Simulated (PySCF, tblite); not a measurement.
# CH5BNO+: diradical character, part 2 of 4

tblite 0.8.0 and PySCF 2.14.0. Atoms count from 0.

## 8. Diradical character: BP86/def2-SVP, geometry of multiplicity 3

The job: settings as JSON, then the geometry in Å.

```
{"job": {"kind": "bs", "xc": "BP86", "basis": "def2-SVP", "rks": true, "grid": 1}, "charge": 1, "high_spin_multiplicity": 3}
N      0.689556    -0.027569     0.014560
O     -0.464329     0.310434    -0.249397
C     -1.626161    -0.304300     0.445681
B      2.031785     0.335854    -0.412679
H     -1.608246    -1.377161     0.214229
H     -1.509942    -0.092009     1.516317
H     -2.482958     0.210621     0.001763
H      2.055169     1.194068    -1.261776
H      2.942148    -0.237851     0.108243
```

Level: BP86/def2-SVP high-spin, broken-symmetry and restricted single points, gas phase.

The log of the run:

```text
high-spin state, multiplicity 3
final grid: 33024 points
cycle   1  E = -195.3310770633  dE = -2.474e-02  |g| = 2.280e-01  |ddm| = 5.062e-01
cycle   2  E = -195.2120213755  dE =  1.191e-01  |g| = 5.881e-01  |ddm| = 5.380e-01
cycle   3  E = -195.3525209320  dE = -1.405e-01  |g| = 3.949e-02  |ddm| = 3.826e-01
cycle   4  E = -195.3532208915  dE = -7.000e-04  |g| = 1.195e-02  |ddm| = 4.454e-02
cycle   5  E = -195.3532588412  dE = -3.795e-05  |g| = 9.311e-03  |ddm| = 2.043e-02
cycle   6  E = -195.3533093995  dE = -5.056e-05  |g| = 3.329e-03  |ddm| = 1.047e-02
cycle   7  E = -195.3533146008  dE = -5.201e-06  |g| = 8.994e-04  |ddm| = 3.335e-03
cycle   8  E = -195.3533150246  dE = -4.238e-07  |g| = 1.550e-04  |ddm| = 9.829e-04
cycle   9  E = -195.3533150251  dE = -5.122e-10  |g| = 2.932e-05  |ddm| = 1.788e-04
converged SCF energy = -195.3533150251

broken-symmetry state, M_S = 0, start: spins of the second site flipped
final grid: 33024 points
cycle   1  E = -195.3443059187  dE = -1.821e-03  |g| = 2.063e-02  |ddm| = 7.996e-02
cycle   2  E = -195.3429690008  dE =  1.337e-03  |g| = 6.153e-02  |ddm| = 5.469e-02
cycle   3  E = -195.3445264014  dE = -1.557e-03  |g| = 2.612e-03  |ddm| = 3.916e-02
cycle   4  E = -195.3445258745  dE =  5.269e-07  |g| = 3.359e-03  |ddm| = 7.194e-03
cycle   5  E = -195.3445325534  dE = -6.679e-06  |g| = 1.483e-03  |ddm| = 4.374e-03
cycle   6  E = -195.3445337583  dE = -1.205e-06  |g| = 2.128e-04  |ddm| = 1.679e-03
cycle   7  E = -195.3445337980  dE = -3.975e-08  |g| = 7.342e-05  |ddm| = 5.101e-04
cycle   8  E = -195.3445338100  dE = -1.199e-08  |g| = 3.425e-05  |ddm| = 3.455e-04
cycle   9  E = -195.3445338173  dE = -7.302e-09  |g| = 2.899e-05  |ddm| = 2.986e-04
converged SCF energy = -195.3445338173

<S^2> high spin = 2.0034, broken symmetry = 1.0028
E(HS) - E(BS) = -1927.25 cm-1
J_noodleman = 1927.25 cm-1
J_unprojected = 963.63 cm-1
J_yamaguchi = 1926.27 cm-1

restricted closed-shell singlet
final grid: 33024 points
cycle   1  E = -195.1443507151  dE =  1.552e-01  |g| = 8.502e-01  |ddm| = 2.218e+00
cycle   2  E = -193.9193030715  dE =  1.225e+00  |g| = 2.470e+00  |ddm| = 2.610e+00
cycle   3  E = -195.2752765512  dE = -1.356e+00  |g| = 4.145e-01  |ddm| = 1.485e+00
cycle   4  E = -195.2672989574  dE =  7.978e-03  |g| = 3.341e-01  |ddm| = 2.232e+00
cycle   5  E = -195.2896127257  dE = -2.231e-02  |g| = 3.132e-01  |ddm| = 2.214e+00
cycle   6  E = -195.2879030182  dE =  1.710e-03  |g| = 2.500e-01  |ddm| = 2.233e+00
cycle   7  E = -195.2935620196  dE = -5.659e-03  |g| = 2.914e-01  |ddm| = 2.224e+00
cycle   8  E = -195.3005220793  dE = -6.960e-03  |g| = 2.299e-01  |ddm| = 7.778e-02
cycle   9  E = -195.2855107837  dE =  1.501e-02  |g| = 2.622e-01  |ddm| = 2.214e+00
cycle  10  E = -195.2782760069  dE =  7.235e-03  |g| = 3.161e-01  |ddm| = 1.196e-01
cycle  11  E = -195.2791535181  dE = -8.775e-04  |g| = 3.138e-01  |ddm| = 3.106e-02
cycle  12  E = -195.2902721475  dE = -1.112e-02  |g| = 3.166e-01  |ddm| = 2.222e+00
cycle  13  E = -195.2906520028  dE = -3.799e-04  |g| = 3.148e-01  |ddm| = 3.782e-01
cycle  14  E = -195.2930043771  dE = -2.352e-03  |g| = 2.963e-01  |ddm| = 2.447e-01
cycle  15  E = -195.2917689583  dE =  1.235e-03  |g| = 2.231e-01  |ddm| = 2.162e+00
cycle  16  E = -195.2928995679  dE = -1.131e-03  |g| = 2.961e-01  |ddm| = 2.219e+00
cycle  17  E = -195.2901152847  dE =  2.784e-03  |g| = 3.162e-01  |ddm| = 2.624e-01
cycle  18  E = -195.3038628545  dE = -1.375e-02  |g| = 2.005e-01  |ddm| = 5.939e-01
cycle  19  E = -195.3058405584  dE = -1.978e-03  |g| = 1.767e-01  |ddm| = 1.873e-01
cycle  20  E = -195.2801560462  dE =  2.568e-02  |g| = 3.136e-01  |ddm| = 2.216e+00
cycle  21  E = -195.2818323944  dE = -1.676e-03  |g| = 3.033e-01  |ddm| = 2.005e-02
cycle  22  E = -195.2906504483  dE = -8.818e-03  |g| = 2.386e-01  |ddm| = 7.177e-02
cycle  23  E = -195.3008782533  dE = -1.023e-02  |g| = 2.254e-01  |ddm| = 2.206e+00
cycle  24  E = -195.2841777637  dE =  1.670e-02  |g| = 2.626e-01  |ddm| = 2.199e+00
cycle  25  E = -195.2938593936  dE = -9.682e-03  |g| = 2.896e-01  |ddm| = 2.198e+00
cycle  26  E = -195.2904650427  dE =  3.394e-03  |g| = 3.170e-01  |ddm| = 3.868e-02
cycle  27  E = -195.2926925097  dE = -2.227e-03  |g| = 3.025e-01  |ddm| = 2.706e-02
cycle  28  E = -195.2988744201  dE = -6.182e-03  |g| = 2.464e-01  |ddm| = 5.494e-02
cycle  29  E = -195.2614794130  dE =  3.740e-02  |g| = 4.004e-01  |ddm| = 2.215e+00
cycle  30  E = -195.2599086789  dE =  1.571e-03  |g| = 4.086e-01  |ddm| = 1.260e-02
cycle  31  E = -195.2634824976  dE = -3.574e-03  |g| = 3.920e-01  |ddm| = 1.661e-02
cycle  32  E = -195.2708510889  dE = -7.369e-03  |g| = 3.536e-01  |ddm| = 4.601e-02
cycle  33  E = -195.2597128554  dE =  1.114e-02  |g| = 4.068e-01  |ddm| = 6.563e-02
cycle  34  E = -195.2930290853  dE = -3.332e-02  |g| = 2.329e-01  |ddm| = 5.886e-01
cycle  35  E = -195.2901385785  dE =  2.891e-03  |g| = 3.209e-01  |ddm| = 2.141e+00
SCF not converged, last energy = -195.2901385785
restart with level shift 0.3
final grid: 33024 points
cycle   1  E = -195.2926209713  dE =  6.977e-03  |g| = 3.267e-01  |ddm| = 3.308e-01
cycle   2  E = -195.2574405563  dE =  3.518e-02  |g| = 5.575e-01  |ddm| = 4.601e-01
cycle   3  E = -195.3040101232  dE = -4.657e-02  |g| = 1.875e-01  |ddm| = 1.956e-01
cycle   4  E = -195.3102676221  dE = -6.257e-03  |g| = 6.116e-02  |ddm| = 7.771e-02
cycle   5  E = -195.3110246273  dE = -7.570e-04  |g| = 2.429e-02  |ddm| = 2.781e-02
cycle   6  E = -195.3111706974  dE = -1.461e-04  |g| = 1.008e-02  |ddm| = 1.338e-02
cycle   7  E = -195.3111984753  dE = -2.778e-05  |g| = 4.768e-03  |ddm| = 5.896e-03
cycle   8  E = -195.3112051489  dE = -6.674e-06  |g| = 2.857e-03  |ddm| = 3.249e-03
cycle   9  E = -195.3112081564  dE = -3.008e-06  |g| = 1.741e-03  |ddm| = 2.500e-03
cycle  10  E = -195.3112100221  dE = -1.866e-06  |g| = 1.108e-03  |ddm| = 2.297e-03
...
cycle  60  E = -195.3148285479  dE = -1.175e-05  |g| = 1.287e-02  |ddm| = 1.912e-03
cycle  61  E = -195.3148367946  dE = -8.247e-06  |g| = 1.214e-02  |ddm| = 1.966e-03
cycle  62  E = -195.3148808762  dE = -4.408e-05  |g| = 4.950e-03  |ddm| = 9.739e-03
cycle  63  E = -195.3149015977  dE = -2.072e-05  |g| = 2.885e-03  |ddm| = 8.281e-03
cycle  64  E = -195.3149129888  dE = -1.139e-05  |g| = 3.517e-03  |ddm| = 6.282e-03
cycle  65  E = -195.3149232578  dE = -1.027e-05  |g| = 3.757e-03  |ddm| = 5.653e-03
cycle  66  E = -195.3149363400  dE = -1.308e-05  |g| = 3.019e-03  |ddm| = 6.447e-03
cycle  67  E = -195.3149377101  dE = -1.370e-06  |g| = 5.727e-03  |ddm| = 4.538e-03
cycle  68  E = -195.3149274039  dE =  1.031e-05  |g| = 9.325e-03  |ddm| = 3.502e-03
cycle  69  E = -195.3148996681  dE =  2.774e-05  |g| = 1.403e-02  |ddm| = 4.614e-03
cycle  70  E = -195.3149149422  dE = -1.527e-05  |g| = 1.130e-02  |ddm| = 2.434e-03
SCF not converged, last energy = -195.3149149422
```

Run time: 34 s. Hardware: 1 thread of Arm Neoverse N1, shared host; peak memory 0.34 GiB.

The closed-shell SCF did not converge, so its energy is left aside; the high-spin and broken-symmetry states did.

Key values:

```
                     quantity          value
                J (Yamaguchi)      1926 cm⁻¹
low less high spin, projected  11.0 kcal/mol
```

## 9. Diradical character: BP86/def2-SVP in dichloromethane, geometry of multiplicity 3

Settings changed since step 8:

```diff
@@ -1,2 +1,2 @@
-{"job": {"kind": "bs", "xc": "BP86", "basis": "def2-SVP", "rks": true, "grid": 1}, "charge": 1, "high_spin_multiplicity": 3}
+{"job": {"kind": "bs", "xc": "BP86", "basis": "def2-SVP", "rks": true, "grid": 1, "solvent": "dichloromethane"}, "charge": 1, "high_spin_multiplicity": 3}
 N      0.689556    -0.027569     0.014560
```

Method: BP86/def2-SVP high-spin, broken-symmetry and restricted single points, IEF-PCM dichloromethane.

The log of the run:

```text
high-spin state, multiplicity 3
final grid: 33024 points
cycle   1  E = -195.3701805116  dE =  5.451e-01  |g| = 3.522e-01  |ddm| = 2.148e+00
cycle   2  E = -194.9518869359  dE =  4.183e-01  |g| = 9.566e-01  |ddm| = 1.087e+00
cycle   3  E = -195.4359356170  dE = -4.840e-01  |g| = 4.990e-02  |ddm| = 8.187e-01
cycle   4  E = -195.4366329657  dE = -6.973e-04  |g| = 3.700e-02  |ddm| = 7.168e-02
cycle   5  E = -195.4368530193  dE = -2.201e-04  |g| = 3.152e-02  |ddm| = 4.594e-02
cycle   6  E = -195.4372553754  dE = -4.024e-04  |g| = 4.072e-03  |ddm| = 2.310e-02
cycle   7  E = -195.4372619748  dE = -6.599e-06  |g| = 1.987e-03  |ddm| = 4.903e-03
cycle   8  E = -195.4372641191  dE = -2.144e-06  |g| = 4.173e-04  |ddm| = 2.295e-03
cycle   9  E = -195.4372642424  dE = -1.233e-07  |g| = 8.122e-05  |ddm| = 5.984e-04
cycle  10  E = -195.4372642474  dE = -4.959e-09  |g| = 3.146e-05  |ddm| = 1.433e-04
converged SCF energy = -195.4372642474

broken-symmetry state, M_S = 0, start: spins of the second site flipped
final grid: 33024 points
cycle   1  E = -195.4282796797  dE = -1.864e-03  |g| = 1.964e-02  |ddm| = 7.995e-02
cycle   2  E = -195.4271952901  dE =  1.084e-03  |g| = 5.653e-02  |ddm| = 4.988e-02
cycle   3  E = -195.4284785047  dE = -1.283e-03  |g| = 2.303e-03  |ddm| = 3.591e-02
cycle   4  E = -195.4284833561  dE = -4.851e-06  |g| = 1.428e-03  |ddm| = 5.652e-03
cycle   5  E = -195.4284851018  dE = -1.746e-06  |g| = 8.826e-04  |ddm| = 3.393e-03
cycle   6  E = -195.4284856998  dE = -5.980e-07  |g| = 3.733e-04  |ddm| = 1.780e-03
cycle   7  E = -195.4284861221  dE = -4.223e-07  |g| = 2.666e-04  |ddm| = 2.180e-03
cycle   8  E = -195.4284864618  dE = -3.396e-07  |g| = 1.958e-04  |ddm| = 1.980e-03
cycle   9  E = -195.4284871179  dE = -6.562e-07  |g| = 1.485e-04  |ddm| = 4.908e-03
cycle  10  E = -195.4284878039  dE = -6.860e-07  |g| = 4.648e-05  |ddm| = 9.809e-03
cycle  11  E = -195.4284878464  dE = -4.255e-08  |g| = 1.349e-05  |ddm| = 2.817e-03
cycle  12  E = -195.4284878469  dE = -4.366e-10  |g| = 1.004e-05  |ddm| = 2.341e-04
converged SCF energy = -195.4284878469

<S^2> high spin = 2.0033, broken symmetry = 1.0028
E(HS) - E(BS) = -1926.20 cm-1
J_noodleman = 1926.20 cm-1
J_unprojected = 963.10 cm-1
J_yamaguchi = 1925.27 cm-1

restricted closed-shell singlet
final grid: 33024 points
cycle   1  E = -195.2270837744  dE =  1.592e-01  |g| = 8.596e-01  |ddm| = 2.218e+00
cycle   2  E = -194.0410466412  dE =  1.186e+00  |g| = 2.487e+00  |ddm| = 2.599e+00
cycle   3  E = -195.3619286505  dE = -1.321e+00  |g| = 4.294e-01  |ddm| = 1.432e+00
cycle   4  E = -195.3679291284  dE = -6.000e-03  |g| = 2.620e-01  |ddm| = 2.234e+00
cycle   5  E = -195.3830784967  dE = -1.515e-02  |g| = 2.729e-01  |ddm| = 2.223e+00
cycle   6  E = -195.3913877729  dE = -8.309e-03  |g| = 1.821e-01  |ddm| = 1.033e-01
cycle   7  E = -195.3569880526  dE =  3.440e-02  |g| = 3.512e-01  |ddm| = 2.220e+00
cycle   8  E = -195.3603633508  dE = -3.375e-03  |g| = 3.328e-01  |ddm| = 5.673e-02
cycle   9  E = -195.3628376137  dE = -2.474e-03  |g| = 3.146e-01  |ddm| = 4.820e-02
cycle  10  E = -195.3515404663  dE =  1.130e-02  |g| = 3.821e-01  |ddm| = 6.217e-02
cycle  11  E = -195.3888355177  dE = -3.730e-02  |g| = 2.161e-01  |ddm| = 2.222e+00
cycle  12  E = -195.3798500369  dE =  8.985e-03  |g| = 3.027e-01  |ddm| = 6.988e-02
cycle  13  E = -195.3559412888  dE =  2.391e-02  |g| = 3.572e-01  |ddm| = 2.222e+00
cycle  14  E = -195.3633413024  dE = -7.400e-03  |g| = 3.090e-01  |ddm| = 4.062e-02
cycle  15  E = -195.3747859456  dE = -1.144e-02  |g| = 2.325e-01  |ddm| = 4.002e-01
cycle  16  E = -195.3906233385  dE = -1.584e-02  |g| = 1.921e-01  |ddm| = 2.207e+00
cycle  17  E = -195.3691256696  dE =  2.150e-02  |g| = 2.752e-01  |ddm| = 2.216e+00
cycle  18  E = -195.3636972765  dE =  5.428e-03  |g| = 3.111e-01  |ddm| = 2.457e-01
cycle  19  E = -195.3856569737  dE = -2.196e-02  |g| = 1.784e-01  |ddm| = 1.121e+00
cycle  20  E = -195.3774572468  dE =  8.200e-03  |g| = 3.217e-01  |ddm| = 1.890e+00
cycle  21  E = -195.3774701096  dE = -1.286e-05  |g| = 3.214e-01  |ddm| = 5.000e-02
cycle  22  E = -195.3813247332  dE = -3.855e-03  |g| = 2.910e-01  |ddm| = 1.667e-01
cycle  23  E = -195.3851886886  dE = -3.864e-03  |g| = 2.540e-01  |ddm| = 2.944e-02
cycle  24  E = -195.3716888974  dE =  1.350e-02  |g| = 2.688e-01  |ddm| = 2.181e+00
cycle  25  E = -195.3771302949  dE = -5.441e-03  |g| = 2.321e-01  |ddm| = 1.359e-01
cycle  26  E = -195.3802057537  dE = -3.075e-03  |g| = 2.138e-01  |ddm| = 1.303e-01
cycle  27  E = -195.3732214639  dE =  6.984e-03  |g| = 2.431e-01  |ddm| = 4.921e-01
cycle  28  E = -195.3952225293  dE = -2.200e-02  |g| = 1.379e-01  |ddm| = 2.147e+00
cycle  29  E = -195.3866484045  dE =  8.574e-03  |g| = 2.384e-01  |ddm| = 5.300e-01
cycle  30  E = -195.3851787200  dE =  1.470e-03  |g| = 2.543e-01  |ddm| = 2.566e-02
cycle  31  E = -195.3964311253  dE = -1.125e-02  |g| = 9.438e-02  |ddm| = 1.776e+00
cycle  32  E = -195.3901518013  dE =  6.279e-03  |g| = 2.013e-01  |ddm| = 1.812e+00
cycle  33  E = -195.3689341380  dE =  2.122e-02  |g| = 2.759e-01  |ddm| = 2.209e+00
cycle  34  E = -195.3691344868  dE = -2.003e-04  |g| = 2.741e-01  |ddm| = 6.784e-03
cycle  35  E = -195.3694925201  dE = -3.580e-04  |g| = 2.670e-01  |ddm| = 1.149e-01
SCF not converged, last energy = -195.3694925201
restart with level shift 0.3
final grid: 33024 points
cycle   1  E = -195.3800904944  dE =  6.216e-03  |g| = 3.209e-01  |ddm| = 3.441e-01
cycle   2  E = -195.3495076479  dE =  3.058e-02  |g| = 5.303e-01  |ddm| = 4.471e-01
cycle   3  E = -195.3917769267  dE = -4.227e-02  |g| = 1.758e-01  |ddm| = 1.888e-01
cycle   4  E = -195.3972937663  dE = -5.517e-03  |g| = 5.736e-02  |ddm| = 7.479e-02
cycle   5  E = -195.3979752680  dE = -6.815e-04  |g| = 2.221e-02  |ddm| = 2.894e-02
cycle   6  E = -195.3981010223  dE = -1.258e-04  |g| = 9.026e-03  |ddm| = 1.337e-02
cycle   7  E = -195.3981241871  dE = -2.316e-05  |g| = 4.205e-03  |ddm| = 5.713e-03
cycle   8  E = -195.3981294569  dE = -5.270e-06  |g| = 2.643e-03  |ddm| = 2.898e-03
cycle   9  E = -195.3981317685  dE = -2.312e-06  |g| = 1.590e-03  |ddm| = 2.040e-03
cycle  10  E = -195.3981329651  dE = -1.197e-06  |g| = 1.009e-03  |ddm| = 1.710e-03
...
cycle  60  E = -195.3993248645  dE = -9.380e-06  |g| = 8.481e-03  |ddm| = 5.255e-03
cycle  61  E = -195.3993625726  dE = -3.771e-05  |g| = 3.727e-03  |ddm| = 1.074e-02
cycle  62  E = -195.3993834741  dE = -2.090e-05  |g| = 4.189e-03  |ddm| = 8.388e-03
cycle  63  E = -195.3994061003  dE = -2.263e-05  |g| = 3.920e-03  |ddm| = 8.577e-03
cycle  64  E = -195.3994204349  dE = -1.433e-05  |g| = 5.563e-03  |ddm| = 7.052e-03
cycle  65  E = -195.3994318042  dE = -1.137e-05  |g| = 6.915e-03  |ddm| = 6.059e-03
cycle  66  E = -195.3993491003  dE =  8.270e-05  |g| = 1.989e-02  |ddm| = 1.201e-02
cycle  67  E = -195.3993333384  dE =  1.576e-05  |g| = 2.034e-02  |ddm| = 4.364e-03
cycle  68  E = -195.3993275871  dE =  5.751e-06  |g| = 2.011e-02  |ddm| = 2.716e-03
cycle  69  E = -195.3993887934  dE = -6.121e-05  |g| = 1.284e-02  |ddm| = 7.272e-03
cycle  70  E = -195.3993760531  dE =  1.274e-05  |g| = 1.551e-02  |ddm| = 2.188e-03
SCF not converged, last energy = -195.3993760531
```

It took 17 s on 1 thread of Arm Neoverse N1, shared host; peak memory 0.43 GiB.

The closed-shell SCF did not converge, so its energy is left aside; the high-spin and broken-symmetry states did.

Key values:

```
                     quantity          value
                J (Yamaguchi)      1925 cm⁻¹
low less high spin, projected  11.0 kcal/mol
```

(Part 2 of 4 ends here.)
